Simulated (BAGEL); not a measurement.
# [CH3BNO2]− (SMILES N#C[BH-](O)O) at B3LYP/cc-pVDZ (density fitting with qzvpp-jkfit)

Aim: the energy change on altering one bond length of [CH3BNO2]− at B3LYP/cc-pVDZ (density fitting with qzvpp-jkfit), from 2 runs. 

Program for the calculation: BAGEL 1.2.2.

6 further runs of the same task are left out: 6 that didn't finish.

## 1. The molecule

The species is [CH3BNO2]− (8 atoms), meant as a singlet with charge -1. As SMILES, `N#C[BH-](O)O`. The coordinates come from a GFN2-xTB relaxation. This is one conformer, not always the lowest.

Bond lengths: N1–C2 1.155 Å, C2–B3 1.586 Å, B3–O4 1.501 Å, B3–O5 1.502 Å, B3–H6 1.224 Å, O4–H7 0.957 Å, O5–H8 0.956 Å. Angles: N1–C2–B3 176.4°, C2–B3–O4 109.6°, C2–B3–O5 107.5°, O4–B3–O5 111.1°, C2–B3–H6 109.4°, O4–B3–H6 107.0°, O5–B3–H6 112.2°, B3–O4–H7 106.8°, B3–O5–H8 106.0°.

## 2. The energy at B3LYP/cc-pVDZ (density fitting with qzvpp-jkfit)

dft.json

```json
{ "bagel" : [

{
  "title" : "molecule",
  "basis" : "cc-pvdz.json",
  "df_basis" : "qzvpp-jkfit",
  "angstrom" : "true",
  "geometry" : [
    { "atom" : "N", "xyz" : [    1.573620,   -1.456890,    1.448180 ] },
    { "atom" : "C", "xyz" : [    0.859680,   -0.721240,    0.916230 ] },
    { "atom" : "B", "xyz" : [   -0.040770,    0.331500,    0.143970 ] },
    { "atom" : "O", "xyz" : [    0.506660,    0.546850,   -1.236450 ] },
    { "atom" : "O", "xyz" : [   -1.436340,   -0.221500,    0.091390 ] },
    { "atom" : "H", "xyz" : [    0.008410,    1.410160,    0.720920 ] },
    { "atom" : "H", "xyz" : [    0.481710,   -0.300990,   -1.680230 ] },
    { "atom" : "H", "xyz" : [   -1.952960,    0.412120,   -0.404000 ] }
  ]
},
{ "title" : "ks", "xc_func" : "b3lyp", "charge" : -1 },
{ "title" : "print", "file" : "orbitals.molden", "orbitals" : "true" }

]}
```

The basis set cc-pVDZ is read from a file made from the Basis Set Exchange's data (not shown).

Command:

```bash
BAGEL_NUM_THREADS=1 BAGEL dft.json > dft.out
```

The program printed:

```text
* using 1 threads per process

  ===============================================================
  ===============================================================

  *** Geometry ***

  { "atom" : "N", "xyz" : [      2.973711,     -2.753123,      2.736664 ] },
  { "atom" : "C", "xyz" : [      1.624560,     -1.362946,      1.731424 ] },
  { "atom" : "B", "xyz" : [     -0.077044,      0.626444,      0.272064 ] },
  { "atom" : "O", "xyz" : [      0.957449,      1.033397,     -2.336552 ] },
  { "atom" : "O", "xyz" : [     -2.714289,     -0.418574,      0.172702 ] },
  { "atom" : "H", "xyz" : [      0.015893,      2.664816,      1.362341 ] },
  { "atom" : "H", "xyz" : [      0.910300,     -0.568789,     -3.175175 ] },
  { "atom" : "H", "xyz" : [     -3.690560,      0.778794,     -0.763449 ] },

  Number of auxiliary basis functions:      435

  Since a DF basis is specified, we compute 2- and 3-index integrals:
    o Being stored without compression. Storage requirement is 0.025 GB

  Number of basis functions:       85
  Number of electrons      :       37

    * METHOD: MOLECULE                             0.19

  *** Kohn-Sham DFT ***

    * Removing 15228 points whose weight is below 1.00e-10
    * Grid points: 104020

  === Nuclear Repulsion ===
   142.8156377001

       - DIIS with orbital gradients will be used.

  === KS iteration (b3lyp / cc-pvdz.json) ===
      0       -239.39114418          0.10804286           0.31
      1       -191.52206804          0.22938618           0.30
      2       -218.94662973          0.17258300           0.29
      3       -244.09373944          0.18310952           0.29
      4       -269.07020828          0.04411716           0.29
      5       -269.02748985          0.04551046           0.29
      6       -269.95418169          0.01469491           0.29
      7       -270.07848903          0.00530298           0.30
      8       -270.08964172          0.00300230           0.30
      9       -270.09433312          0.00095370           0.30
     10       -270.09481250          0.00035573           0.29
     11       -270.09487069          0.00014717           0.29
     12       -270.09488258          0.00001252           0.30
     13       -270.09488263          0.00000731           0.30
     14       -270.09488266          0.00000269           0.30
     15       -270.09488266          0.00000136           0.30
     16       -270.09488266          0.00000020           0.30
     17       -270.09488266          0.00000015           0.30
     18       -270.09488266          0.00000004           0.30
     19       -270.09488266          0.00000001           0.30
    * SCF iteration converged.

    * Permanent dipole moment:
           (    0.644914,    -0.021732,     0.884658) a.u.

    * METHOD: KS                                   6.52

    * METHOD: PRINT                                0.02

  ===============================================================
```

Wall time 6.9 s (1 thread of Arm Neoverse V1, shared host); peak memory 0.41 GiB.

## 3. The distorted shape, same level

calc.json

```json
{ "bagel" : [

{
  "title" : "molecule",
  "basis" : "cc-pvdz.json",
  "df_basis" : "qzvpp-jkfit",
  "angstrom" : "true",
  "geometry" : [
    { "atom" : "N", "xyz" : [    1.680730,   -1.567257,    1.527987 ] },
    { "atom" : "C", "xyz" : [    0.859680,   -0.721240,    0.916230 ] },
    { "atom" : "B", "xyz" : [   -0.040770,    0.331500,    0.143970 ] },
    { "atom" : "O", "xyz" : [    0.506660,    0.546850,   -1.236450 ] },
    { "atom" : "O", "xyz" : [   -1.436340,   -0.221500,    0.091390 ] },
    { "atom" : "H", "xyz" : [    0.008410,    1.410160,    0.720920 ] },
    { "atom" : "H", "xyz" : [    0.481710,   -0.300990,   -1.680230 ] },
    { "atom" : "H", "xyz" : [   -1.952960,    0.412120,   -0.404000 ] }
  ]
},
{
  "title" : "ks",
  "xc_func" : "b3lyp",
  "charge" : -1
},
{
  "title" : "print",
  "file" : "orbitals.molden",
  "orbitals" : "true"
}

]}
```

The basis set cc-pVDZ is read from a file made from the Basis Set Exchange's data (not shown).

Command:

```bash
BAGEL_NUM_THREADS=1 BAGEL calc.json > calc.out
```

The program printed:

```text
* using 1 threads per process

  ===============================================================
  ===============================================================

  *** Geometry ***

  { "atom" : "N", "xyz" : [      3.176119,     -2.961686,      2.887477 ] },
  { "atom" : "C", "xyz" : [      1.624560,     -1.362946,      1.731424 ] },
  { "atom" : "B", "xyz" : [     -0.077044,      0.626444,      0.272064 ] },
  { "atom" : "O", "xyz" : [      0.957449,      1.033397,     -2.336552 ] },
  { "atom" : "O", "xyz" : [     -2.714289,     -0.418574,      0.172702 ] },
  { "atom" : "H", "xyz" : [      0.015893,      2.664816,      1.362341 ] },
  { "atom" : "H", "xyz" : [      0.910300,     -0.568789,     -3.175175 ] },
  { "atom" : "H", "xyz" : [     -3.690560,      0.778794,     -0.763449 ] },

  Number of auxiliary basis functions:      435

  Since a DF basis is specified, we compute 2- and 3-index integrals:
    o Being stored without compression. Storage requirement is 0.025 GB

  Number of basis functions:       85
  Number of electrons      :       37

    * METHOD: MOLECULE                             0.19

  *** Kohn-Sham DFT ***

    * Removing 14997 points whose weight is below 1.00e-10
    * Grid points: 104251

  === Nuclear Repulsion ===
   139.0515640040

       - DIIS with orbital gradients will be used.

  === KS iteration (b3lyp / cc-pvdz.json) ===
      0       -238.32335684          0.10371632           0.32
      1       -146.87453902          0.25384660           0.30
      2       -217.01424253          0.16885059           0.30
      3       -231.90975540          0.19019195           0.30
      4       -267.80463464          0.06773543           0.30
      5       -267.52374653          0.06127172           0.31
      6       -269.92140969          0.01560531           0.31
      7       -270.03487950          0.00556358           0.30
      8       -270.03786031          0.00586509           0.31
      9       -270.05215195          0.00247501           0.30
     10       -270.05434866          0.00120727           0.30
     11       -270.05512291          0.00020636           0.30
     12       -270.05514705          0.00009582           0.30
     13       -270.05515230          0.00001529           0.30
     14       -270.05515243          0.00000926           0.30
     15       -270.05515247          0.00000202           0.30
     16       -270.05515246          0.00000552           0.31
     17       -270.05515247          0.00000056           0.32
     18       -270.05515247          0.00000025           0.32
     19       -270.05515247          0.00000009           0.31
     20       -270.05515247          0.00000001           0.31
     21       -270.05515247          0.00000001           0.31
    * SCF iteration converged.

    * Permanent dipole moment:
           (    0.730009,    -0.123339,     0.964422) a.u.

    * METHOD: KS                                   7.31

    * METHOD: PRINT                                0.02

  ===============================================================
```

Run time: 7.8 s. Hardware: 1 thread of Arm Neoverse V1, shared host; peak memory 0.41 GiB.

## 4. What came out

Level: B3LYP/cc-pVDZ (density fitting with qzvpp-jkfit).

| quantity | value |
| --- | --- |
| first shape: total energy | -270.09488 Eh |
| first shape: HOMO energy | -1.57 eV |
| first shape: LUMO energy | 6.03 eV |
| first shape: HOMO–LUMO gap (to an unbound level, set by the basis) | 7.60 eV |
| distorted shape: total energy | -270.05515 Eh |
| distorted shape: HOMO energy | -1.68 eV |
| distorted shape: LUMO energy | 5.02 eV |
| distorted shape: HOMO–LUMO gap (to an unbound level, set by the basis) | 6.71 eV |
| energy change with the N1–C2 bond stretched from 1.155 to 1.328 Å | 1.081 eV |

**Reading.** With the N1–C2 bond stretched from 1.155 to 1.328 Å the energy rises by 1.08 eV (25 kcal/mol). The first shape isn't relaxed at this level, so the change isn't measured from a minimum.
